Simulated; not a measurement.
# GaNCl: the cost of one run

Program: an electronic-structure code. Level of theory: DFT PBE+D3(BJ), scalar-relativistic, plane waves, PAW. These are calculated values, not measurements.

7 further runs of the same task are left out: 7 set aside as unsound or not needed.

**1. The starting structure**

Symmetry: P-6m2, No. 187, hexagonal system. Conventional cell: a = 3.207 Å, b = 3.207 Å, c = 15.500 Å, α = 90.00°, β = 90.00°, γ = 120.00°. Around Ga (site symmetry -6m2) lie 3 N at 1.85 Å. Around N (site symmetry -6m2) lie 3 Ga at 1.85 Å.

As a file:

```
Ga N
1.0
     3.20657    0.00000    0.00000
    -1.60329    2.77697    0.00000
     0.00000    0.00000   15.50000
Ga N
1 1
Direct
  0.33333 0.66667 0.25806
  0.66667 0.33333 0.25806
```

This is the clean substrate in the cell of the map, relaxed beforehand with the same method.

**2. The grid**

Atoms count from 1 in the order of the input.

Cl is moved over the surface cell; relaxed at each place: the height of the adsorbate's atoms; substrate rigid; the origin of the map has the adsorbate above Ga1.

- position of Cl3 along the first surface vector, from above Ga1: 6 values from 0.000 to 0.833, periodic
- position of Cl3 along the second surface vector, from above Ga1: 6 values from 0.000 to 0.833, periodic

Relaxed at each point: the height of the adsorbate's atoms; substrate rigid. Points are written as (first, second).

The two vectors of the plane (Å): (3.207, 0.000, 0.000); (-1.603, 2.777, 0.000).

**3. Point (0/6, 0/6) of the map's two axes**

input.yaml reads:

```yaml
crystal:
  lattice:
    - [3.2065727982, 0.0, 0.0]
    - [-1.6032863991, 2.7769735023, 0.0]
    - [0.0, 0.0, 15.5]
  atoms:
    - { symbol: Ga, position: [0.3333333333, 0.6666666667, 0.2580645161] }
    - { symbol: "N", position: [0.6666666667, 0.3333333333, 0.2580645161] }
    - { symbol: Cl, position: [0.3333333333, 0.6666666667, 0.4025806452], spin: 1.0 }
basis:
  ecutwfc: 420
kpoints:
  mp_grid: { grid: [9, 9, 1] }
hamiltonian:
  xc: pbe
  pseudopotentials: { kind: paw, paw: { folder: soft_1 } }
  dispersion: d3bj
scf:
  occupations: { method: gaussian, width: 0.05 }
output:
  forces: true
  eigenvalues: true
  populations: true
magnetization:
  spin_polarized: true
relax:
  adjacent_minimum: "off"
  f_tol: 0.025
  max_steps: 16
  constraints: [{ sites: [0, 1] }, { sites: [2], fix: xy }]
efield:
  axis: 3
  dipole_correction: true
  ramp_width: 0.04
```

On the command line:

```console
> dft run input.yaml --threads 1 --pin off --max-ram 3072MiB --backend cpu --events-out ev --progress --plain --runs-dir out
```

What time and memory should one allow on 1 thread of Arm Neoverse V2, shared host?

About 37 s, with a peak of 0.37 GiB.
